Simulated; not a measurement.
# Na started in the widest void in zincblende GaN, 65 atoms, charge +1

Wanted: path and barrier of the jump (PBEsol and HSE06).

Method: density functional theory, PAW datasets, plane waves.

### Step 1. The system as built

65 atoms (32 Ga, 32 N, 1 Na); a = 8.996 Å, b = 8.996 Å, c = 8.996 Å, α = 90.00°, β = 90.00°, γ = 90.00°. All atoms were shaken off their sites by about 0.02 Å along each axis. Defect site 1: (0.375, 0.375, 0.375).

Steps to follow: (2) PBEsol relaxation at the single k point (¼, ¼, ¼), on 1 × NVIDIA GB200 with 8 threads of Arm Neoverse-V2; (3) HSE06 single point at the single k point (¼, ¼, ¼), on 1 × NVIDIA GB200 with 8 threads of Arm Neoverse-V2; (4) PBEsol band at the single k point (¼, ¼, ¼), on 1 × NVIDIA GB200 with 8 threads of Arm Neoverse-V2; (5) HSE06 single point at the single k point (¼, ¼, ¼), on 1 × NVIDIA GB200 with 8 threads of Arm Neoverse-V2.

### Step 2. PBEsol relaxation in the fixed cell

File in.yaml:

```yaml
crystal:
  lattice:
    - [8.996242, 0.000000, 0.000000]
    - [0.000000, 8.996242, 0.000000]
    - [0.000000, 0.000000, 8.996242]
  atoms:
    - { symbol: Ga, position: [0.998552, 0.004056, 0.997648] }
    - { symbol: Ga, position: [0.000755, 0.001764, 0.501807] }
    - { symbol: Ga, position: [0.001681, 0.497825, 0.999173] }
    - { symbol: Ga, position: [0.000775, 0.499526, 0.501503] }
    - { symbol: Ga, position: [0.502655, 0.997673, 0.997701] }
    - { symbol: Ga, position: [0.500009, 0.998976, 0.497794] }
    - { symbol: Ga, position: [0.500334, 0.496097, 0.001605] }
    - { symbol: Ga, position: [0.498148, 0.502158, 0.500547] }
    - { symbol: Ga, position: [0.247190, 0.252046, 0.001137] }
    - { symbol: Ga, position: [0.250447, 0.253219, 0.497545] }
    - { symbol: Ga, position: [0.251811, 0.751249, 0.001482] }
    - { symbol: Ga, position: [0.252413, 0.746094, 0.503300] }
    - { symbol: Ga, position: [0.749325, 0.251833, 0.998512] }
    - { symbol: Ga, position: [0.750334, 0.249663, 0.500531] }
    - { symbol: Ga, position: [0.749369, 0.746896, 0.999691] }
    - { symbol: Ga, position: [0.751543, 0.749883, 0.500259] }
    - { symbol: Ga, position: [0.247533, 0.996061, 0.249619] }
    - { symbol: Ga, position: [0.249170, 0.001588, 0.746049] }
    - { symbol: Ga, position: [0.250713, 0.499455, 0.248207] }
    - { symbol: Ga, position: [0.250004, 0.499508, 0.749251] }
    - { symbol: Ga, position: [0.751308, 0.001335, 0.252790] }
    - { symbol: Ga, position: [0.750568, 0.997916, 0.754036] }
    - { symbol: Ga, position: [0.750808, 0.499345, 0.247939] }
    - { symbol: Ga, position: [0.746692, 0.496624, 0.755747] }
    - { symbol: Ga, position: [0.998723, 0.249163, 0.247862] }
    - { symbol: Ga, position: [0.000530, 0.248828, 0.747612] }
    - { symbol: Ga, position: [0.001463, 0.752289, 0.251235] }
    - { symbol: Ga, position: [0.998962, 0.747209, 0.748916] }
    - { symbol: Ga, position: [0.500755, 0.249068, 0.248698] }
    - { symbol: Ga, position: [0.501659, 0.251040, 0.750749] }
    - { symbol: Ga, position: [0.500538, 0.750398, 0.251570] }
    - { symbol: Ga, position: [0.500555, 0.744076, 0.749560] }
    - { symbol: N, position: [0.123865, 0.125302, 0.127276] }
    - { symbol: N, position: [0.123926, 0.130675, 0.625997] }
    - { symbol: N, position: [0.120736, 0.626466, 0.127248] }
    - { symbol: N, position: [0.126743, 0.621173, 0.624500] }
    - { symbol: N, position: [0.625695, 0.127379, 0.125551] }
    - { symbol: N, position: [0.625011, 0.126121, 0.622094] }
    - { symbol: N, position: [0.623211, 0.623210, 0.120555] }
    - { symbol: N, position: [0.627326, 0.625705, 0.622800] }
    - { symbol: N, position: [0.371839, 0.375271, 0.125944] }
    - { symbol: N, position: [0.375795, 0.378385, 0.626298] }
    - { symbol: N, position: [0.373613, 0.878341, 0.121631] }
    - { symbol: N, position: [0.372020, 0.870752, 0.624533] }
    - { symbol: N, position: [0.875880, 0.375220, 0.126100] }
    - { symbol: N, position: [0.874349, 0.374904, 0.626573] }
    - { symbol: N, position: [0.872833, 0.875735, 0.125596] }
    - { symbol: N, position: [0.875639, 0.875130, 0.623215] }
    - { symbol: N, position: [0.372375, 0.126344, 0.374894] }
    - { symbol: N, position: [0.374842, 0.127606, 0.877032] }
    - { symbol: N, position: [0.374398, 0.622540, 0.375666] }
    - { symbol: N, position: [0.378349, 0.625939, 0.875245] }
    - { symbol: N, position: [0.872983, 0.127545, 0.374034] }
    - { symbol: N, position: [0.872942, 0.126742, 0.878989] }
    - { symbol: N, position: [0.873158, 0.623589, 0.373769] }
    - { symbol: N, position: [0.874400, 0.625985, 0.875209] }
    - { symbol: N, position: [0.125679, 0.374962, 0.373837] }
    - { symbol: N, position: [0.124247, 0.376304, 0.871471] }
    - { symbol: N, position: [0.125336, 0.876288, 0.376251] }
    - { symbol: N, position: [0.126780, 0.878390, 0.875470] }
    - { symbol: N, position: [0.627665, 0.374233, 0.370670] }
    - { symbol: N, position: [0.624264, 0.377876, 0.873725] }
    - { symbol: N, position: [0.625510, 0.878393, 0.376586] }
    - { symbol: N, position: [0.624853, 0.873150, 0.875499] }
    - { symbol: Na, position: [0.375154, 0.378449, 0.373217] }
  symmetry: { detect: false }
kpoints:
  mp_grid: { grid: [1, 1, 1], shift: [0.25, 0.25, 0.25] }
hamiltonian:
  xc: pbesol
total_charge: 1
scf:
  occupations: { method: fermi_dirac, width: 0.01 }
relax:
  f_tol: 0.03
  max_steps: 80
  escape_saddle: false
  adjacent_minimum: "off"
output:
  forces: true
  eigenvalues: true
  populations: true
  charged_corrections: { epsilon: 9.7 }
```

The run is started by

```sh
> dft run in.yaml --threads 8 --pin off --max-ram 118750MiB --runs-dir r --events-out ev --progress --plain --backend cuda --devices 0, --max-vram 170GiB
```

The log of this run was not kept. Its report gave:

```tsv
item	value
plane waves	14147
k points	1
bands	357
electrons	584
SCF iterations of the last step	6
free energy (eV)	-133413.3690
E at zero smearing (eV)	-133413.3690
Fermi energy (eV)	11.106
largest force (eV/Å)	0.020 on atom 51
monopole term (eV)	0.234
```

Wall time 3.8 s (1 × NVIDIA GB200 with 8 threads of Arm Neoverse-V2, shared host); peak host memory 1.9 GiB.

Recorded steps of the relaxation:

```tsv
accepted step	energy change (eV)	largest force component (eV/Å)	SCF cycles
1	0.000	5.030	7
2	-3.275	2.035	7
3	-3.945	0.346	6
4	-3.969	0.041	6
5	-3.970	0.015	6
```

Largest shifts, less the median shift:

```tsv
atom	shift (Å)	dx	dy	dz
Ga10	0.278	-0.146	-0.169	0.166
Ga8	0.246	0.157	0.124	0.143
Ga19	0.243	-0.150	0.147	-0.123
Ga29	0.226	0.134	-0.132	-0.125
N34	0.164	-0.070	-0.130	0.071
N37	0.147	0.070	-0.101	-0.080
N40	0.142	0.059	0.075	0.105
N35	0.125	-0.044	0.065	-0.097
```

The shell about the placed atom Na65 (Å):

```tsv
atom	before (Å)	after (Å)	own shift (Å)
Ga19	1.924	2.193	0.246
Ga29	1.971	2.193	0.228
Ga10	1.944	2.193	0.274
Ga8	1.943	2.193	0.244
N51	2.196	2.245	0.024
N61	2.272	2.246	0.047
N41	2.225	2.247	0.029
N42	2.277	2.248	0.034
```

At the single k point (¼, ¼, ¼) the filled levels end at 9.625 eV and the empty ones begin at 12.580 eV, a spacing of 2.95 eV.

### Step 3. Single point with HSE06

File in.yaml:

```yaml
crystal:
  lattice:
    - [8.996242, 0.000000, 0.000000]
    - [0.000000, 8.996242, 0.000000]
    - [0.000000, 0.000000, 8.996242]
  atoms:
    - { symbol: Ga, position: [0.000036, 0.000349, 0.000027] }
    - { symbol: Ga, position: [0.996430, 0.996709, 0.499290] }
    - { symbol: Ga, position: [0.996362, 0.499497, 0.996340] }
    - { symbol: Ga, position: [0.999698, 0.500486, 0.500270] }
    - { symbol: Ga, position: [0.499202, 0.996750, 0.996458] }
    - { symbol: Ga, position: [0.500182, 0.000079, 0.500295] }
    - { symbol: Ga, position: [0.500210, 0.500544, 0.999747] }
    - { symbol: Ga, position: [0.515667, 0.516113, 0.515835] }
    - { symbol: Ga, position: [0.249546, 0.249833, 0.999668] }
    - { symbol: Ga, position: [0.234234, 0.234566, 0.515396] }
    - { symbol: Ga, position: [0.250412, 0.753692, 0.996451] }
    - { symbol: Ga, position: [0.249534, 0.750370, 0.500240] }
    - { symbol: Ga, position: [0.753317, 0.250698, 0.996490] }
    - { symbol: Ga, position: [0.750026, 0.249814, 0.500243] }
    - { symbol: Ga, position: [0.749774, 0.750067, 0.000101] }
    - { symbol: Ga, position: [0.753371, 0.753636, 0.499305] }
    - { symbol: Ga, position: [0.249584, 0.000020, 0.249561] }
    - { symbol: Ga, position: [0.250430, 0.996843, 0.753253] }
    - { symbol: Ga, position: [0.234108, 0.515939, 0.234002] }
    - { symbol: Ga, position: [0.249544, 0.500489, 0.750032] }
    - { symbol: Ga, position: [0.753323, 0.996744, 0.250493] }
    - { symbol: Ga, position: [0.749752, 0.000337, 0.749819] }
    - { symbol: Ga, position: [0.750096, 0.500492, 0.249581] }
    - { symbol: Ga, position: [0.753324, 0.499508, 0.753399] }
    - { symbol: Ga, position: [0.999734, 0.249827, 0.249585] }
    - { symbol: Ga, position: [0.996501, 0.250710, 0.753225] }
    - { symbol: Ga, position: [0.996476, 0.753621, 0.250485] }
    - { symbol: Ga, position: [0.000024, 0.750043, 0.749772] }
    - { symbol: Ga, position: [0.515647, 0.234500, 0.234245] }
    - { symbol: Ga, position: [0.500236, 0.249863, 0.750058] }
    - { symbol: Ga, position: [0.500297, 0.750419, 0.249639] }
    - { symbol: Ga, position: [0.499257, 0.753713, 0.753448] }
    - { symbol: N, position: [0.124784, 0.125065, 0.124784] }
    - { symbol: N, position: [0.116123, 0.116420, 0.633370] }
    - { symbol: N, position: [0.115902, 0.633883, 0.115903] }
    - { symbol: N, position: [0.124771, 0.625225, 0.624959] }
    - { symbol: N, position: [0.633512, 0.116299, 0.116072] }
    - { symbol: N, position: [0.624931, 0.125087, 0.624981] }
    - { symbol: N, position: [0.624965, 0.625248, 0.124828] }
    - { symbol: N, position: [0.633860, 0.634187, 0.633954] }
    - { symbol: N, position: [0.374885, 0.375099, 0.125038] }
    - { symbol: N, position: [0.374789, 0.375080, 0.624706] }
    - { symbol: N, position: [0.374877, 0.875167, 0.124620] }
    - { symbol: N, position: [0.374849, 0.875172, 0.625150] }
    - { symbol: N, position: [0.874874, 0.375142, 0.124602] }
    - { symbol: N, position: [0.874826, 0.375141, 0.625131] }
    - { symbol: N, position: [0.874864, 0.875170, 0.123708] }
    - { symbol: N, position: [0.874870, 0.875182, 0.626121] }
    - { symbol: N, position: [0.374847, 0.125343, 0.374896] }
    - { symbol: N, position: [0.374871, 0.124899, 0.874846] }
    - { symbol: N, position: [0.374828, 0.625009, 0.374857] }
    - { symbol: N, position: [0.374829, 0.625429, 0.874870] }
    - { symbol: N, position: [0.874866, 0.124880, 0.374900] }
    - { symbol: N, position: [0.874877, 0.123980, 0.874837] }
    - { symbol: N, position: [0.874871, 0.625408, 0.374891] }
    - { symbol: N, position: [0.874829, 0.626376, 0.874868] }
    - { symbol: N, position: [0.125034, 0.375118, 0.374893] }
    - { symbol: N, position: [0.124580, 0.375143, 0.874825] }
    - { symbol: N, position: [0.124597, 0.875180, 0.374879] }
    - { symbol: N, position: [0.123666, 0.875201, 0.874803] }
    - { symbol: N, position: [0.624695, 0.375132, 0.374890] }
    - { symbol: N, position: [0.625107, 0.375141, 0.874894] }
    - { symbol: N, position: [0.625133, 0.875200, 0.374941] }
    - { symbol: N, position: [0.626080, 0.875194, 0.874942] }
    - { symbol: Na, position: [0.375013, 0.375494, 0.374839] }
  symmetry: { detect: false }
kpoints:
  mp_grid: { grid: [1, 1, 1], shift: [0.25, 0.25, 0.25] }
hamiltonian:
  xc: hse06
total_charge: 1
scf:
  occupations: { method: fermi_dirac, width: 0.01 }
output:
  forces: true
  eigenvalues: true
  populations: true
  charged_corrections: { epsilon: 9.7 }
  eigenstates: { kpoints: [[0.25, 0.25, 0.25]], e_range: [-6.0, 6.0], localisation: true }
```

The run is started by

```sh
> dft run in.yaml --threads 8 --pin off --max-ram 118750MiB --runs-dir r --events-out ev --progress --plain --backend cuda --devices 0, --max-vram 170GiB
```

Only the run's report was kept, not its log:

```tsv
item	value
plane waves	14147
k points	1
bands	357
electrons	584
SCF iterations	18
outer exchange loops	3
free energy (eV)	-134881.6187
E at zero smearing (eV)	-134881.6187
Fermi energy (eV)	11.053
largest force (eV/Å)	0.133 on atom 19
monopole term (eV)	0.234
```

Run time: 14 s. Hardware: 1 × NVIDIA GB200 with 8 threads of Arm Neoverse-V2, shared host; peak host memory 3.1 GiB.

Top filled level 8.905 eV, lowest empty level 13.194 eV: 4.29 eV apart at the single k point (¼, ¼, ¼).

Frontier states and how far they spread:

```tsv
level (eV)	spin	filling	atoms sharing it	main element	its share	largest atom
-0.44	both	2.00	36.7	N	0.84	–
-0.44	both	2.00	36.7	N	0.84	–
-0.42	both	2.00	37.3	N	0.84	–
0.00	both	2.00	41.4	N	0.85	–
0.00	both	2.00	41.4	N	0.85	–
4.29	both	0.00	60.6	N	0.56	–
```


[end of part 1 of 2]
